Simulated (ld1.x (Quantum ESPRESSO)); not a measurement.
# O: generating and testing a PAW potential

Aim: build the potential from the settings below, then test how well it stands in for the atom: other configurations, scattering, ghost states and the plane-wave cutoff that it needs.

The numbers are computed with ld1.x (Quantum ESPRESSO) 7.5 (PBEsol, scalar-relativistic, spin-unpolarised reference atom).

### Step 1. The design

Typed settings, in words:

| Property | Result |
| --- | --- |
| element | oxygen (O, Z = 8) |
| type | PAW |
| frozen core | [He] |
| valence charge | 6 |
| reference configuration | 2s1.5 2p4.5 |
| partial waves | 2s (bound): rcut 0.85, rcutus 1.00 bohr; 2s channel at 2.5 Ry: rcut 0.85, rcutus 1.00 bohr; 2p (bound): rcut 1.50, rcutus 1.95 bohr; 2p channel at 0.6 Ry: rcut 1.50, rcutus 1.95 bohr |
| local potential | all-electron potential smoothed inside 1.45 bohr (lloc = -1) |
| core correction | Bessel-smoothed model core inside 0.80 bohr |
| augmentation charge | BESSEL, radius 0.85 bohr |

An earlier all-electron run gives the scale for the radii.

All-electron outer shells of the reference configuration (PBEsol, scalar-relativistic, ld1.x):

| shell | level (eV) | outermost node (bohr) | outermost maximum (bohr) |
| --- | --- | --- | --- |
| 1s | -513.12 | – | 0.13 |
| 2s | -24.05 | 0.28 | 0.87 |
| 2p | -9.19 | – | 0.82 |

### Step 2. Generating the potential

File O.in:

```
 &input
   title='O', zed=8., rel=1, dft='PBESOL', iswitch=3,
   config='[He] 2s1.5 2p4.5',
   nld=2, rlderiv=2.15, eminld=-4.0, emaxld=5.0, deld=0.02
 /
 &inputp
   pseudotype=3, lpaw=.true., tm=.true., lloc=-1, rcloc=1.45,
   nlcc=.true., new_core_ps=.true., rcore=0.80,
   which_augfun='BESSEL', rmatch_augfun=0.85,
   file_pseudopw='O.UPF', file_wfcaegen='ae.wfc', file_wfcncgen='nc.wfc', file_beta='beta', file_chi='chi', file_wfcusgen='us.wfc'
 /
4
2S  1  0   1.50   0.00  0.85  1.00  0.0
2S  1  0   0.00   2.50  0.85  1.00  0.0
2P  2  1   4.50   0.00  1.50  1.95  0.0
2P  2  1   0.00   0.60  1.50  1.95  0.0
 &test
   configts(1)='2s1.5 2p4.5'
 /
```

The run is started by

```sh
$ ld1.x < O.in > O.out
```

What the program wrote to O.out (without the banner and most projector matrices):

```text
     Program LD1 v.7.5
     --------------------------- All-electron run ----------------------------

     O
     scalar relativistic calculation

     atomic number is  8.00
     dft =PBESOL   lsd =0 sic =0 latt =0  beta=0.20 tr2=1.0E-14
     Exchange-correlation= PBESOL
                           (   1   4  10   8   0   0   0)
     mesh =1095 r(mesh) =  99.04343 a.u. xmin = -7.00 dx = 0.01250
     1 Ry =  13.60569312 eV, c = 137.03599908

     n l     nl                  e(Ry)          e(Ha)          e(eV)
     1 0     1S 1( 2.00)       -37.7138       -18.8569      -513.1231
     2 0     2S 1( 1.50)        -1.7673        -0.8836       -24.0447
     2 1     2P 1( 4.50)        -0.6755        -0.3377        -9.1902

     final scf error:  1.4E-15 reached in  22 iterations

     Etot =    -148.952425 Ry,     -74.476213 Ha,   -2026.600991 eV

     Ekin =     148.673133 Ry,      74.336567 Ha,    2022.801024 eV
     Encl =    -354.275117 Ry,    -177.137558 Ha,   -4820.158519 eV
     Eh   =      72.599484 Ry,      36.299742 Ha,     987.766302 eV
     Exc  =     -15.949926 Ry,      -7.974963 Ha,    -217.009799 eV

     normalization and overlap integrals

     s(1S/1S) =  1.000000  <r> =   0.1999  <r2> =    0.0540  r(max) =   0.1298
     s(2S/2S) =  1.000000  <r> =   1.1415  <r2> =    1.5854  r(max) =   0.8677
     s(2P/2P) =  1.000000  <r> =   1.2614  <r2> =    2.1164  r(max) =   0.8151

     ------------------------ End of All-electron run ------------------------

     --------------------- Generating PAW atomic setup --------------------

      Generating local potential from pseudized AE potential:
      Matching radius rcloc =   1.4500

      Local pseudo, rcloc= 1.449 Estimated cut-off energy=    11.74 Ry

      Computing core charge for nlcc:

       r > 0.80 : true rho core
      Core charge pseudized with two Bessel functions
      Integrated core pseudo-charge :   0.09
      Wfc-us  2S rcutus= 0.996  Estimated cut-off energy=    46.11 Ry
      Wfc-us  2S rcutus= 0.996  Estimated cut-off energy=    57.76 Ry
      Wfc-us  2P rcutus= 1.955  Estimated cut-off energy=    21.06 Ry
      Wfc-us  2P rcutus= 1.955  Estimated cut-off energy=    40.15 Ry

     Required augmentation: BESSEL   radius:    0.850000
     Suggested rho cutoff for augmentation:  74.21 Ry

     Estimated PAW energy =  -40.091681 Ryd

     The PAW screened D coefficients
     0.59619     0.52827     0.00000     0.00000
     0.52827     0.45889     0.00000     0.00000
     0.00000     0.00000    -0.85041    -0.48812
     0.00000     0.00000    -0.48812    -1.07543

     The PAW descreened D coefficients (US)
     0.34193     0.24346     0.00000     0.00000
     0.24346     0.16483     0.00000     0.00000
     0.00000     0.00000     2.81940     0.50052
     0.00000     0.00000     0.50052    -1.73859

     ------------------- End of pseudopotential generation -------------------

     [... the all-electron block is printed once more ...]


     Computing logarithmic derivative in   2.14755
     Computing logarithmic derivative in   2.14755
     Computing the partial wave expansion
     R is outside the sphere for l=    0 j= 0.00
     R is outside the sphere for l=    0 j= 0.00
     R is outside the sphere for l=    1 j= 0.00
     R is outside the sphere for l=    1 j= 0.00

     ---------------------- Testing the pseudopotential ----------------------

     O
     scalar relativistic calculation

     atomic number is  8.00   valence charge is  6.00
     dft = SLA  PW   PSX  PSC   lsd =0 sic =0 latt =0  beta=0.20 tr2=1.0E-14
     mesh =1095 r(mesh) =  99.04343 xmin = -7.00 dx = 0.01250

     n l     nl             e AE (Ry)        e PS (Ry)    De AE-PS (Ry)
     1 0     2S   1( 1.50)       -1.76726       -1.76726        0.00000
     2 1     2P   1( 4.50)       -0.67547       -0.67547        0.00000

     eps = 7.3E-15  iter =  7

     Etot =    -148.952425 Ry,     -74.476213 Ha,   -2026.600991 eV
     Etotps =   -40.091682 Ry,     -20.045841 Ha,    -545.475123 eV

     Ekin =      32.518884 Ry,      16.259442 Ha,     442.441963 eV
     Encl =     -83.876327 Ry,     -41.938164 Ha,   -1141.195567 eV
     Ehrt =      27.215686 Ry,      13.607843 Ha,     370.288275 eV
     Ecxc =     -15.949926 Ry,      -7.974963 Ha,    -217.009794 eV
     (Ecc =      -0.081232 Ry,      -0.040616 Ha,      -1.105220 eV)

     ---------------------- End of pseudopotential test ----------------------
```

Run time: 1.1 s. Hardware: 1 thread of Neoverse-V2, shared host. This counts the later configuration tests of the new file too.

All-electron and pseudo partial waves u(r) = r·R(r), from the program's wave files:

```csv
r (bohr),2s AE,2s PS,2p AE,2p PS
0.098,-0.4211,0.1957,0.0999,0.0114
0.195,-0.2608,0.3796,0.2809,0.0441
0.292,0.0520,0.5450,0.4583,0.0960
0.390,0.3609,0.6868,0.6052,0.1639
0.488,0.6082,0.7992,0.7138,0.2426
0.585,0.7816,0.8804,0.7858,0.3256
0.682,0.8903,0.9330,0.8274,0.4084
0.780,0.9463,0.9598,0.8448,0.4863
0.878,0.9612,0.9634,0.8434,0.5541
0.975,0.9468,0.9468,0.8284,0.6076
1.072,0.9125,0.9125,0.8040,0.6456
1.170,0.8648,0.8648,0.7729,0.6674
1.268,0.8093,0.8093,0.7376,0.6732
1.365,0.7506,0.7506,0.7004,0.6649
1.463,0.6903,0.6903,0.6618,0.6450
1.560,0.6315,0.6315,0.6234,0.6170
1.658,0.5742,0.5742,0.5852,0.5836
1.755,0.5205,0.5205,0.5483,0.5482
1.852,0.4702,0.4702,0.5128,0.5128
1.950,0.4229,0.4229,0.4784,0.4784
2.047,0.3799,0.3799,0.4460,0.4460
2.145,0.3402,0.3402,0.4150,0.4150
2.242,0.3043,0.3043,0.3861,0.3861
2.340,0.2715,0.2715,0.3586,0.3586
2.438,0.2419,0.2419,0.3327,0.3327
2.535,0.2155,0.2155,0.3088,0.3088
```

### Step 3. Configuration tests

File O.test.in:

```
 &input
   title='O', zed=8., rel=1, dft='PBESOL', iswitch=2,
   config='[He] 2s1.5 2p4.5'
 /
 &test
   file_pseudo='O.UPF', nconf=8,
   configts(1)='2s1.5 2p4.5',
   configts(2)='2s2 2p4',
   configts(3)='2s2 2p3',
   configts(4)='2s2 2p2',
   configts(5)='2s2 2p3.5',
   configts(6)='2s2 2p1',
   configts(7)='2s0 2p6',
   configts(8)='2s1 2p5'
 /
```

The run is started by

```sh
$ ld1.x < O.test.in > O.test.out
```

O.test.out, the pseudopotential blocks, each with the warnings that came before it:

```text
     ---------------------- Testing the pseudopotential ----------------------

     O
     scalar relativistic calculation

     atomic number is  8.00   valence charge is  6.00
     dft =SLA  PW   PSX  PSC   lsd =0 sic =0 latt =0  beta=0.20 tr2=1.0E-14
     mesh =1095 r(mesh) =  99.04343 xmin = -7.00 dx = 0.01250

     n l     nl             e AE (Ry)        e PS (Ry)    De AE-PS (Ry)
     1 0     2S   1( 1.50)       -1.76726       -1.76726        0.00000
     2 1     2P   1( 4.50)       -0.67547       -0.67547        0.00000

     eps = 2.3E-15  iter =  9

     Etot =    -148.952425 Ry,     -74.476213 Ha,   -2026.600989 eV
     Etotps =   -40.091680 Ry,     -20.045840 Ha,    -545.475098 eV

     Ekin =      32.518850 Ry,      16.259425 Ha,     442.441498 eV
     Encl =     -83.876284 Ry,     -41.938142 Ha,   -1141.194977 eV
     Ehrt =      27.215680 Ry,      13.607840 Ha,     370.288190 eV
     Ecxc =     -15.949927 Ry,      -7.974963 Ha,    -217.009809 eV
     (Ecc =      -0.081232 Ry,      -0.040616 Ha,      -1.105220 eV)

     ---------------------- End of pseudopotential test ----------------------

     ---------------------- Testing the pseudopotential ----------------------

     O
     [...]
     n l     nl             e AE (Ry)        e PS (Ry)    De AE-PS (Ry)
     1 0     2S   1( 2.00)       -1.74989       -1.74333       -0.00656  !
     2 1     2P   1( 4.00)       -0.65958       -0.62158       -0.03800  !

     eps = 6.5E-15  iter = 27

     Etot =    -149.497955 Ry,     -74.748978 Ha,   -2034.023303 eV
     Etotps =   -40.647261 Ry,     -20.323631 Ha,    -553.034160 eV
     dEtot_ae =      -0.545530 Ry
     dEtot_ps =      -0.555581 Ry,   Delta E=       0.010051 Ry

     [...]
     ---------------------- End of pseudopotential test ----------------------

     ---------------------- Testing the pseudopotential ----------------------

     O
     [...]
     n l     nl             e AE (Ry)        e PS (Ry)    De AE-PS (Ry)
     1 0     2S   1( 2.00)       -2.90197       -2.90799        0.00602  !
     2 1     2P   1( 3.00)       -1.79058       -1.71596       -0.07462  !

     eps = 5.9E-15  iter = 25

     Etot =    -148.295550 Ry,     -74.147775 Ha,   -2017.663744 eV
     Etotps =   -39.517120 Ry,     -19.758560 Ha,    -537.657813 eV
     dEtot_ae =       0.656875 Ry
     dEtot_ps =       0.574560 Ry,   Delta E=       0.082316 Ry

     [...]
     ---------------------- End of pseudopotential test ----------------------

     Warning: n=2, l=1 expected 0 nodes, found 1
     ---------------------- Testing the pseudopotential ----------------------

     O
     [...]
     n l     nl             e AE (Ry)        e PS (Ry)    De AE-PS (Ry)
     1 0     2S   1( 2.00)       -4.27257       -4.30458        0.03201  !
     2 1     2P   1( 2.00)       -3.16857       -3.08977       -0.07880  !

     eps = 5.6E-15  iter = 17

     Etot =    -145.834981 Ry,     -72.917491 Ha,   -1984.186004 eV
     Etotps =   -37.135258 Ry,     -18.567629 Ha,    -505.250923 eV
     dEtot_ae =       3.117444 Ry
     dEtot_ps =       2.956422 Ry,   Delta E=       0.161022 Ry

     [...]
     ---------------------- End of pseudopotential test ----------------------

     ---------------------- Testing the pseudopotential ----------------------

     O
     [...]
     n l     nl             e AE (Ry)        e PS (Ry)    De AE-PS (Ry)
     1 0     2S   1( 2.00)       -2.29511       -2.29432       -0.00080
     2 1     2P   1( 3.50)       -1.19118       -1.12934       -0.06184  !

     eps = 7.4E-15  iter = 34

     Etot =    -149.038299 Ry,     -74.519149 Ha,   -2027.769359 eV
     Etotps =   -40.225430 Ry,     -20.112715 Ha,    -547.294853 eV
     dEtot_ae =      -0.085874 Ry
     dEtot_ps =      -0.133749 Ry,   Delta E=       0.047876 Ry

     [...]
     ---------------------- End of pseudopotential test ----------------------

     ---------------------- Testing the pseudopotential ----------------------

     O
     [...]
     n l     nl             e AE (Ry)        e PS (Ry)    De AE-PS (Ry)
     1 0     2S   1( 2.00)       -5.82339       -5.88753        0.06414  !
     2 1     2P   1( 1.00)       -4.75965       -4.71607       -0.04359  !

     eps = 7.2E-15  iter = 18

     Etot =    -141.887600 Ry,     -70.943800 Ha,   -1930.479141 eV
     Etotps =   -33.254980 Ry,     -16.627490 Ha,    -452.457054 eV
     dEtot_ae =       7.064825 Ry
     dEtot_ps =       6.836700 Ry,   Delta E=       0.228125 Ry

     [...]
     ---------------------- End of pseudopotential test ----------------------

     ---------------------- Testing the pseudopotential ----------------------

     O
     [...]
     n l     nl             e AE (Ry)        e PS (Ry)    De AE-PS (Ry)
     1 0     2S   1( 0.00)       -1.81612       -1.72375       -0.09237  !
     2 1     2P   1( 6.00)       -0.72008       -0.72057        0.00048

     eps = 1.9E-15  iter = 10

     Etot =    -147.311516 Ry,     -73.655758 Ha,   -2004.275278 eV
     Etotps =   -38.451063 Ry,     -19.225532 Ha,    -523.153367 eV
     dEtot_ae =       1.640909 Ry
     dEtot_ps =       1.640617 Ry,   Delta E=       0.000292 Ry

     [...]
     ---------------------- End of pseudopotential test ----------------------
```

1 test gave no usable energy difference (2s1 2p5); the test run stopped with "negative rho".

Excitation and ionisation energies from 2s1.5 2p4.5, with the error of the potential. A star marks tests that logged a warning.

```tsv
valence configuration	charge	ΔE all-electron (eV)	error AE − PS (meV)
2s2 2p4	0	-7.422	+137
2s2 2p3	+1	8.937	+1120
2s2 2p2 *	+2	42.415	+2191
2s2 2p3.5	+0.5	-1.168	+651
2s2 2p1	+3	96.122	+3104
2s0 2p6	0	22.326	+4.0
```

### Step 4. Scattering by logarithmic derivatives

Taken from the files of the generation run. The phase is arctan(r·u′/u) with u = r·R, unwrapped, with energies in Ry. A pole is an energy at which the radial function vanishes at the test radius. The pseudo phase is shifted by a multiple of π to meet the all-electron one at the reference energy. Levels narrower than the energy grid can be missing from the poles. Left out: s, where the overlap operator is not positive , so their phases aren't trusted. The last column is the largest difference on the grid between −1 and +1 Ry.

```tsv
channel	radius (bohr)	reference (Ry)	poles AE	poles PS	window around the reference with phases within 0.05 rad (Ry)	largest difference near zero (rad)
p	2.15	-0.68	-0.26	-0.26	below 2.5	0.001
```

Phases (rad) along the scan:

```csv
E (Ry),p AE,p PS
-4.00,1.329,1.328
-3.52,1.310,1.310
-3.04,1.286,1.285
-2.56,1.252,1.251
-2.08,1.198,1.198
-1.60,1.093,1.092
-1.12,0.731,0.730
-0.64,-1.109,-1.109
-0.16,-1.622,-1.622
0.32,-1.772,-1.772
0.80,-1.882,-1.882
1.28,-2.009,-2.010
1.76,-2.211,-2.216
2.24,-2.621,-2.647
2.72,-3.386,-3.456
3.20,-4.015,-4.075
3.68,-4.310,-4.355
4.16,-4.459,-4.497
4.64,-4.548,-4.583
```

### Step 5. Cutoff and ghost test in a Bessel basis

A separate test, outside the generator: the pseudo-atom's Hamiltonian at the reference potential is diagonalised in spherical Bessel functions j_l(qr) that vanish at 20 bohr, with q² up to the cutoff.

No cutoffs are read. The overlap operator is not positive in s (lowest eigenvalue -0.534), so the test is not defined there. The ghost test is not conclusive.

### Step 6. Results

| quantity | value |
| --- | --- |
| cutoffs | not determined |
| bound ghosts | not determined |
| largest test error (AE − PS) | +3104 meV, for 2s2 2p1 (1 test unsolved) |
| largest phase difference near zero energy, channels read | 0.001 rad |
| lowest eigenvalue of the overlap (Bessel basis) | -0.534 (s) |

**Reading.** The overlap operator is not positive definite in s, so a plane-wave run would break down once the basis is large enough. By total energies transferability is poor: the largest error is 3104 meV on 96.1 eV, for 2s2 2p1. That test lies far up in energy; among those under 40 eV, nearer to bonding, the largest error is 1120 meV. The test run broke off, so later configurations gave nothing; the verdict rests on few tests. No cutoffs are read. Ghosts could not be judged. Near zero energy the phases of the channels with partial waves that could be evaluated agree within 0.001 rad. These are tests on the free atom; a crystal test is still owed.
